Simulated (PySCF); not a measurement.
# C₃H₆B₂: core binding energies at several levels of theory

How much do the core binding energies of C₃H₆B₂ (`BC(B)C#C`) depend on the level of theory, and what does each level cost?

Programs: PySCF 2.14.0, with density-fitted response routines of our own. Each step states its level of theory. These are calculated values for one molecule in the gas phase, unless marked as measured. Atoms count from 0, in the outputs and in this text.

## 1. The starting structure

11 atoms, charge 0, multiplicity 1; geometry from: GFN2-xTB. The atoms were then displaced at random by about 0.01 Å, so the start is not that level's minimum.

Bonds of the start (Å): B0–C1 1.56, C1–B2 1.57, C1–C3 1.47, C3–C4 1.18, B0–H5 1.20, B0–H6 1.15, C1–H7 1.09, B2–H8 1.20, B2–H9 1.15, C4–H10 1.05.

## 2. Relaxing the molecule at PBE0-D3(BJ)/def2-SVP

Job settings and geometry (Å):

```
{"job": {"xc": "PBE0", "basis": "def2-SVP", "d3": "d3bj", "grid": 1, "shake": 0.01, "kind": "geom"}, "charge": 0, "multiplicity": 1}
B     -1.442230    -0.173860     0.510100
C     -0.202410     0.028760    -0.415360
B      0.214890     1.526210    -0.181660
C      0.885000    -0.931050    -0.183430
C      1.717220    -1.744560    -0.008520
H     -2.478220     0.352470     0.191430
H     -1.379410    -0.767560     1.495930
H     -0.521260    -0.038800    -1.457550
H      1.177040     1.777670     0.490740
H     -0.404710     2.389750    -0.626810
H      2.472210    -2.444860     0.169460
```

Started as:

```
> OMP_NUM_THREADS=1 python probes_run.py task.json out
```

This one command runs all jobs of the session in turn.

Standard output:

```text
step   0  E = -167.15776847  max force = 0.064601
step   1  E = -167.16561060  max force = 0.007395
step   2  E = -167.16585326  max force = 0.002273
step   3  E = -167.16598620  max force = 0.002946
step   4  E = -167.16609773  max force = 0.002143
step   5  E = -167.16617521  max force = 0.001796
step   6  E = -167.16619608  max force = 0.001252
step   7  E = -167.16620675  max force = 0.000302
optimisation converged
```

It took 35 s on 1 thread of Arm Neoverse N1, shared host; peak memory 0.42 GiB.

Step by step:

```csv
step,energy from step 0 (eV),largest force component (eV/Å)
0,0.0000,3.3219
1,-0.2134,0.3803
2,-0.2200,0.1169
3,-0.2236,0.1515
4,-0.2267,0.1102
5,-0.2288,0.0924
6,-0.2293,0.0644
7,-0.2296,0.0155
```

Close pairs (by a distance rule), those that changed most:

```csv
bond,before (Å),after (Å),change (Å)
B2–H9,1.152,1.208,+0.056
B0–H6,1.153,1.206,+0.054
C3–C4,1.177,1.212,+0.035
C4–H10,1.045,1.074,+0.029
C1–H7,1.092,1.117,+0.025
C1–C3,1.469,1.448,-0.021
C1–B2,1.572,1.566,-0.006
B2–H8,1.200,1.206,+0.005
```

The next job starts from the end point, and lists it.

```csv
at the end point,value
point group (found at 0.08 Å tolerance),Cs
"rotational constants (GHz, main isotopes)","9.647, 3.720, 2.860"
dipole moment (D),0.67
```

## 3. Core-electron binding energies: SCAN, X2C

Job settings and geometry (Å):

```
{"job": {"kind": "xps"}, "charge": 0, "multiplicity": 1}
B     -1.100324    -0.121752     0.291171
C      0.223645    -0.057070    -0.541840
B      0.692286     1.435298    -0.468855
C      1.213808    -1.089718    -0.319921
C      2.040150    -1.954497    -0.126672
H     -2.026398     0.583442    -0.029960
H     -1.194768    -0.854265     1.245147
H     -0.195259    -0.072124    -1.577457
H      1.777004     1.720801    -0.026033
H     -0.054348     2.301671    -0.857335
H      2.776637    -2.717279     0.043786
```

With the program's defaults for keys left out, this is: delta-SCF UKS SCAN, pcX-2 on the ionised atom, pcseg-1 elsewhere, spin-free X2C.

Standard output:

```text
ground state, core basis on atom 0 (B), 131 functions
  cycle   1  E = -167.39259278  |g| = 4.07e-01
  cycle   2  E = -167.38897875  |g| = 4.14e-01
  cycle   3  E = -167.44056293  |g| = 6.37e-02
  cycle   4  E = -167.44080982  |g| = 5.99e-02
  cycle   5  E = -167.44172434  |g| = 1.19e-02
  cycle   6  E = -167.44176700  |g| = 2.50e-03
  cycle   7  E = -167.44176836  |g| = 5.26e-04
  cycle   8  E = -167.44176836  |g| = 2.09e-04
  E(ground) = -167.44841382 Eh
hole in B 1s of atom 0
  cycle   1  E = -159.80486992  |g| = 1.15e+00
  cycle   2  E = -157.67675815  |g| = 2.03e+00
  cycle   3  E = -159.98153716  |g| = 5.92e-01
  cycle   4  E = -160.09334706  |g| = 4.33e-01
  cycle   5  E = -160.20160121  |g| = 2.15e-01
  cycle   6  E = -160.22682301  |g| = 1.02e-01
  cycle   7  E = -160.22699194  |g| = 1.08e-01
  cycle   8  E = -160.23177525  |g| = 7.38e-02
  cycle   9  E = -160.23531819  |g| = 3.08e-02
  cycle  10  E = -160.23606441  |g| = 4.82e-03
  cycle  11  E = -160.23608201  |g| = 5.77e-03
  cycle  12  E = -160.23610735  |g| = 3.11e-03
  cycle  13  E = -160.23611801  |g| = 1.08e-03
  cycle  14  E = -160.23612103  |g| = 6.36e-04
  cycle  15  E = -160.23612182  |g| = 3.68e-04
  E(ion) = -160.24214859 Eh   <S^2> = 1.1972   hole on atom = 1.000   binding energy = 196.092 eV
ground state, core basis on atom 1 (C), 131 functions
  cycle   1  E = -167.44967229  |g| = 5.76e-02
  cycle   2  E = -167.44963358  |g| = 1.91e-02
  cycle   3  E = -167.44960164  |g| = 2.21e-02
  cycle   4  E = -167.44971872  |g| = 8.18e-03
  cycle   5  E = -167.44973655  |g| = 2.98e-04
  E(ground) = -167.45567991 Eh
hole in C 1s of atom 1
  cycle   1  E = -156.18375916  |g| = 1.52e+00
  cycle   2  E = -155.30298949  |g| = 1.92e+00
  cycle   3  E = -156.50236784  |g| = 6.93e-01
  cycle   4  E = -156.61181871  |g| = 5.06e-01
  cycle   5  E = -156.75005564  |g| = 7.15e-02
  cycle   6  E = -156.75209553  |g| = 2.12e-02
  cycle   7  E = -156.75235969  |g| = 6.23e-03
  cycle   8  E = -156.75239400  |g| = 2.72e-03
  cycle   9  E = -156.75240863  |g| = 1.79e-03
  cycle  10  E = -156.75242067  |g| = 1.16e-03
  cycle  11  E = -156.75242952  |g| = 7.73e-04
  cycle  12  E = -156.75243329  |g| = 4.63e-04
  E(ion) = -156.75661445 Eh   <S^2> = 0.7691   hole on atom = 1.000   binding energy = 291.136 eV
ground state, core basis on atom 3 (C), 131 functions
  cycle   1  E = -167.45446399  |g| = 5.85e-02
  cycle   2  E = -167.45419255  |g| = 3.78e-02
  cycle   3  E = -167.45379743  |g| = 5.41e-02
  cycle   4  E = -167.45453021  |g| = 1.04e-02
  cycle   5  E = -167.45455948  |g| = 3.08e-04
  cycle   6  E = -167.45456007  |g| = 1.34e-04
  E(ground) = -167.46074002 Eh
hole in C 1s of atom 3
  cycle   1  E = -156.20436899  |g| = 1.51e+00
  cycle   2  E = -155.12464176  |g| = 2.03e+00
  cycle   3  E = -156.40040539  |g| = 8.89e-01
  cycle   4  E = -156.69999786  |g| = 3.46e-01
  cycle   5  E = -156.76673621  |g| = 9.67e-02
  cycle   6  E = -156.77270040  |g| = 2.68e-02
  cycle   7  E = -156.77342332  |g| = 1.30e-02
  cycle   8  E = -156.77376549  |g| = 8.96e-03
  cycle   9  E = -156.77404033  |g| = 5.36e-03
  cycle  10  E = -156.77413710  |g| = 2.68e-03
  cycle  11  E = -156.77414964  |g| = 1.04e-03
  cycle  12  E = -156.77415192  |g| = 4.62e-04
  E(ion) = -156.77858352 Eh   <S^2> = 0.8693   hole on atom = 1.000   binding energy = 290.676 eV
ground state, core basis on atom 4 (C), 131 functions
  cycle   1  E = -167.45431679  |g| = 6.39e-02
  cycle   2  E = -167.45255111  |g| = 8.84e-02
  cycle   3  E = -167.45399874  |g| = 4.70e-02
  cycle   4  E = -167.45457272  |g| = 6.08e-03
  cycle   5  E = -167.45458347  |g| = 4.37e-04
  E(ground) = -167.46038481 Eh
hole in C 1s of atom 4
  cycle   1  E = -156.21945200  |g| = 1.50e+00
  cycle   2  E = -155.08137925  |g| = 1.98e+00
  cycle   3  E = -156.59473335  |g| = 6.23e-01
  cycle   4  E = -156.72178271  |g| = 3.73e-01
  cycle   5  E = -156.78689714  |g| = 1.25e-01
  cycle   6  E = -156.79548091  |g| = 4.30e-02
  cycle   7  E = -156.79650453  |g| = 1.22e-02
  cycle   8  E = -156.79675063  |g| = 7.27e-03
  cycle   9  E = -156.79689831  |g| = 5.03e-03
  cycle  10  E = -156.79695582  |g| = 2.01e-03
  cycle  11  E = -156.79695896  |g| = 7.51e-04
  cycle  12  E = -156.79695985  |g| = 1.91e-04
  E(ion) = -156.80138000 Eh   <S^2> = 0.8283   hole on atom = 1.000   binding energy = 290.046 eV
```

Run time: 33 s. Hardware: 1 thread of Arm Neoverse N1, shared host; peak memory 0.44 GiB.

The holes in one table. −ε is the ground-state orbital energy:

```csv
hole,stands for,environment,ΔSCF (eV),−ε (eV),⟨S²⟩
B1s on B0,"B0, B2","boron bonded to C, 2 H",196.09 (doubtful),180.9,1.197
C1s on C1,C1,propargylic sp3 CH bonded to 2 B,291.14,274.2,0.769
C1s on C3,C3,alkyne carbon,290.68 (doubtful),273.8,0.869
C1s on C4,C4,terminal alkyne carbon,290.05,273.4,0.828
```

Each hole run stands for the others of its class of like atoms.

Doubtful: the ion did not converge, its hole moved, or its ⟨S²⟩ is well above 0.75.

## 4. Core-electron binding energies: B3LYP, X2C

The job, as its differences from that of step 3:

```diff
@@ -1,2 +1,2 @@
-{"job": {"kind": "xps"}, "charge": 0, "multiplicity": 1}
+{"job": {"kind": "xps", "xc": "B3LYP"}, "charge": 0, "multiplicity": 1}
 B     -1.100324    -0.121752     0.291171
```

With the program's defaults for keys left out, this is: delta-SCF UKS B3LYP, pcX-2 on the ionised atom, pcseg-1 elsewhere, spin-free X2C.

Standard output:

```text
ground state, core basis on atom 0 (B), 131 functions
  cycle   1  E = -167.53044111  |g| = 3.35e-01
  cycle   2  E = -167.53713776  |g| = 2.97e-01
  cycle   3  E = -167.56259792  |g| = 3.61e-02
  cycle   4  E = -167.56289728  |g| = 1.98e-02
  cycle   5  E = -167.56297590  |g| = 1.10e-02
  cycle   6  E = -167.56300433  |g| = 1.96e-03
  cycle   7  E = -167.56300520  |g| = 2.82e-04
  E(ground) = -167.56253233 Eh
hole in B 1s of atom 0
  cycle   1  E = -159.91323598  |g| = 1.15e+00
  cycle   2  E = -157.99693074  |g| = 1.95e+00
  cycle   3  E = -160.12306279  |g| = 5.56e-01
  cycle   4  E = -160.31047934  |g| = 2.18e-01
  cycle   5  E = -160.31420861  |g| = 2.10e-01
  cycle   6  E = -160.33694708  |g| = 3.17e-02
  cycle   7  E = -160.33777740  |g| = 1.31e-02
  cycle   8  E = -160.33811717  |g| = 1.09e-02
  cycle   9  E = -160.33842564  |g| = 7.64e-03
  cycle  10  E = -160.33853902  |g| = 5.27e-03
  cycle  11  E = -160.33855749  |g| = 1.31e-03
  cycle  12  E = -160.33855965  |g| = 1.50e-03
  cycle  13  E = -160.33856098  |g| = 4.32e-04
  E(ion) = -160.33812235 Eh   <S^2> = 0.9700   hole on atom = 1.000   binding energy = 196.586 eV
ground state, core basis on atom 1 (C), 131 functions
  cycle   1  E = -167.56854994  |g| = 4.19e-02
  cycle   2  E = -167.56848401  |g| = 2.05e-02
  cycle   3  E = -167.56838326  |g| = 2.84e-02
  cycle   4  E = -167.56858519  |g| = 5.49e-03
  cycle   5  E = -167.56859348  |g| = 2.14e-04
  E(ground) = -167.56843179 Eh
hole in C 1s of atom 1
  cycle   1  E = -156.30937341  |g| = 1.52e+00
  cycle   2  E = -155.64796950  |g| = 1.81e+00
  cycle   3  E = -156.72937280  |g| = 5.37e-01
  cycle   4  E = -156.77807205  |g| = 4.25e-01
  cycle   5  E = -156.86967334  |g| = 4.38e-02
  cycle   6  E = -156.87051132  |g| = 1.22e-02
  cycle   7  E = -156.87060101  |g| = 1.64e-03
  cycle   8  E = -156.87060286  |g| = 7.04e-04
  cycle   9  E = -156.87060400  |g| = 2.97e-04
  E(ion) = -156.87047041 Eh   <S^2> = 0.7586   hole on atom = 1.000   binding energy = 291.106 eV
ground state, core basis on atom 3 (C), 131 functions
  cycle   1  E = -167.57359722  |g| = 4.55e-02
  cycle   2  E = -167.57341003  |g| = 3.44e-02
  cycle   3  E = -167.57344313  |g| = 3.18e-02
  cycle   4  E = -167.57368024  |g| = 7.22e-03
  cycle   5  E = -167.57369384  |g| = 2.98e-04
  E(ground) = -167.57343146 Eh
hole in C 1s of atom 3
  cycle   1  E = -156.32703802  |g| = 1.52e+00
  cycle   2  E = -155.39282715  |g| = 1.98e+00
  cycle   3  E = -156.63903684  |g| = 7.39e-01
  cycle   4  E = -156.83710983  |g| = 2.91e-01
  cycle   5  E = -156.88236296  |g| = 5.92e-02
  cycle   6  E = -156.88442970  |g| = 1.47e-02
  cycle   7  E = -156.88460395  |g| = 5.56e-03
  cycle   8  E = -156.88466998  |g| = 3.24e-03
  cycle   9  E = -156.88471809  |g| = 1.37e-03
  cycle  10  E = -156.88472287  |g| = 3.30e-04
  E(ion) = -156.88445322 Eh   <S^2> = 0.7868   hole on atom = 1.000   binding energy = 290.862 eV
ground state, core basis on atom 4 (C), 131 functions
  cycle   1  E = -167.57340530  |g| = 4.61e-02
  cycle   2  E = -167.57290363  |g| = 4.97e-02
  cycle   3  E = -167.57326698  |g| = 3.16e-02
  cycle   4  E = -167.57351798  |g| = 2.13e-03
  cycle   5  E = -167.57351886  |g| = 1.77e-04
  E(ground) = -167.57314004 Eh
hole in C 1s of atom 4
  cycle   1  E = -156.34014550  |g| = 1.51e+00
  cycle   2  E = -155.46132084  |g| = 1.91e+00
  cycle   3  E = -156.76225678  |g| = 5.52e-01
  cycle   4  E = -156.86094237  |g| = 3.00e-01
  cycle   5  E = -156.90478215  |g| = 6.56e-02
  cycle   6  E = -156.90721273  |g| = 1.99e-02
  cycle   7  E = -156.90744294  |g| = 5.16e-03
  cycle   8  E = -156.90748825  |g| = 2.75e-03
  cycle   9  E = -156.90751216  |g| = 1.26e-03
  cycle  10  E = -156.90751717  |g| = 3.82e-04
  E(ion) = -156.90713455 Eh   <S^2> = 0.7782   hole on atom = 1.000   binding energy = 290.237 eV
```

It took 31 s on 1 thread of Arm Neoverse N1, shared host; peak memory 0.5 GiB.

Binding energies by hole, beside the orbital energy of the ground state; the difference holds orbital relaxation and, for a density functional, its self-interaction error:

```csv
hole,stands for,environment,ΔSCF (eV),−ε (eV),⟨S²⟩
B1s on B0,"B0, B2","boron bonded to C, 2 H",196.59 (doubtful),184.4,0.970
C1s on C1,C1,propargylic sp3 CH bonded to 2 B,291.11,277.5,0.759
C1s on C3,C3,alkyne carbon,290.86,277.1,0.787
C1s on C4,C4,terminal alkyne carbon,290.24,276.8,0.778
```

Each hole run stands for the others of its class of like atoms.

Doubtful: the ion did not converge, its hole moved, or its ⟨S²⟩ is well above 0.75.

## 5. Core-electron binding energies: PBE0, X2C

The job, as its differences from that of step 4:

```diff
@@ -1,2 +1,2 @@
-{"job": {"kind": "xps", "xc": "B3LYP"}, "charge": 0, "multiplicity": 1}
+{"job": {"kind": "xps", "xc": "PBE0"}, "charge": 0, "multiplicity": 1}
 B     -1.100324    -0.121752     0.291171
```

Level: delta-SCF UKS PBE0, pcX-2 on the ionised atom, pcseg-1 elsewhere, spin-free X2C.

Standard output:

```text
ground state, core basis on atom 0 (B), 131 functions
  cycle   1  E = -167.29235499  |g| = 3.01e-01
  cycle   2  E = -167.30223068  |g| = 2.36e-01
  cycle   3  E = -167.31823025  |g| = 3.49e-02
  cycle   4  E = -167.31841018  |g| = 2.72e-02
  cycle   5  E = -167.31859318  |g| = 7.24e-03
  cycle   6  E = -167.31860596  |g| = 1.29e-03
  cycle   7  E = -167.31860621  |g| = 1.57e-04
  E(ground) = -167.31818901 Eh
hole in B 1s of atom 0
  cycle   1  E = -159.69322983  |g| = 1.16e+00
  cycle   2  E = -157.93913597  |g| = 1.86e+00
  cycle   3  E = -159.90083816  |g| = 5.56e-01
  cycle   4  E = -160.09728352  |g| = 1.82e-01
  cycle   5  E = -160.09653584  |g| = 1.93e-01
  cycle   6  E = -160.11565566  |g| = 3.57e-02
  cycle   7  E = -160.11673571  |g| = 1.91e-02
  cycle   8  E = -160.11730696  |g| = 1.58e-02
  cycle   9  E = -160.11794564  |g| = 1.02e-02
  cycle  10  E = -160.11811431  |g| = 5.16e-03
  cycle  11  E = -160.11813797  |g| = 1.00e-03
  cycle  12  E = -160.11814128  |g| = 1.37e-03
  cycle  13  E = -160.11814291  |g| = 4.13e-04
  E(ion) = -160.11776605 Eh   <S^2> = 1.0372   hole on atom = 1.000   binding energy = 195.933 eV
ground state, core basis on atom 1 (C), 131 functions
  cycle   1  E = -167.32547880  |g| = 5.80e-02
  cycle   2  E = -167.32543389  |g| = 1.79e-02
  cycle   3  E = -167.32527654  |g| = 3.05e-02
  cycle   4  E = -167.32551260  |g| = 3.90e-03
  cycle   5  E = -167.32551625  |g| = 1.35e-04
  E(ground) = -167.32536637 Eh
hole in C 1s of atom 1
  cycle   1  E = -156.08378090  |g| = 1.52e+00
  cycle   2  E = -155.56712664  |g| = 1.69e+00
  cycle   3  E = -156.52240817  |g| = 4.99e-01
  cycle   4  E = -156.57341434  |g| = 3.74e-01
  cycle   5  E = -156.64371827  |g| = 3.66e-02
  cycle   6  E = -156.64430680  |g| = 9.60e-03
  cycle   7  E = -156.64436324  |g| = 1.65e-03
  cycle   8  E = -156.64436681  |g| = 7.71e-04
  cycle   9  E = -156.64436768  |g| = 3.39e-04
  E(ion) = -156.64423632 Eh   <S^2> = 0.7614   hole on atom = 1.000   binding energy = 290.648 eV
ground state, core basis on atom 3 (C), 131 functions
  cycle   1  E = -167.32999596  |g| = 6.07e-02
  cycle   2  E = -167.32991581  |g| = 2.68e-02
  cycle   3  E = -167.32982080  |g| = 3.31e-02
  cycle   4  E = -167.33007188  |g| = 7.48e-03
  cycle   5  E = -167.33008602  |g| = 1.99e-04
  E(ground) = -167.32985465 Eh
hole in C 1s of atom 3
  cycle   1  E = -156.10208149  |g| = 1.52e+00
  cycle   2  E = -155.32597065  |g| = 1.87e+00
  cycle   3  E = -156.44425454  |g| = 6.94e-01
  cycle   4  E = -156.62384167  |g| = 2.55e-01
  cycle   5  E = -156.65838540  |g| = 5.01e-02
  cycle   6  E = -156.65994406  |g| = 1.30e-02
  cycle   7  E = -156.66015469  |g| = 6.58e-03
  cycle   8  E = -156.66028714  |g| = 4.24e-03
  cycle   9  E = -156.66038606  |g| = 1.35e-03
  cycle  10  E = -156.66039099  |g| = 4.03e-04
  E(ion) = -156.66016173 Eh   <S^2> = 0.8084   hole on atom = 1.000   binding energy = 290.337 eV
ground state, core basis on atom 4 (C), 131 functions
  cycle   1  E = -167.32934121  |g| = 6.18e-02
  cycle   2  E = -167.32884067  |g| = 5.03e-02
  cycle   3  E = -167.32898242  |g| = 4.41e-02
  cycle   4  E = -167.32946988  |g| = 7.56e-04
  cycle   5  E = -167.32947094  |g| = 1.80e-04
  E(ground) = -167.32915469 Eh
hole in C 1s of atom 4
  cycle   1  E = -156.11610907  |g| = 1.51e+00
  cycle   2  E = -155.41644898  |g| = 1.78e+00
  cycle   3  E = -156.55725866  |g| = 5.31e-01
  cycle   4  E = -156.65304506  |g| = 2.45e-01
  cycle   5  E = -156.68193944  |g| = 5.89e-02
  cycle   6  E = -156.68377838  |g| = 1.71e-02
  cycle   7  E = -156.68399119  |g| = 6.39e-03
  cycle   8  E = -156.68407670  |g| = 3.63e-03
  cycle   9  E = -156.68412151  |g| = 1.68e-03
  cycle  10  E = -156.68413179  |g| = 4.47e-04
  E(ion) = -156.68381525 Eh   <S^2> = 0.7918   hole on atom = 1.000   binding energy = 289.674 eV
```

It took 30 s on 1 thread of Arm Neoverse N1, shared host; peak memory 0.49 GiB.

The holes in one table. −ε is the ground-state orbital energy:

```csv
hole,stands for,environment,ΔSCF (eV),−ε (eV),⟨S²⟩
B1s on B0,"B0, B2","boron bonded to C, 2 H",195.93 (doubtful),185.4,1.037
C1s on C1,C1,propargylic sp3 CH bonded to 2 B,290.65,278.9,0.761
C1s on C3,C3,alkyne carbon,290.34,278.5,0.808
C1s on C4,C4,terminal alkyne carbon,289.67,278.1,0.792
```

Each hole run stands for the others of its class of like atoms.

Doubtful: the ion did not converge, its hole moved, or its ⟨S²⟩ is well above 0.75.

(Part 1 of 3 ends here.)
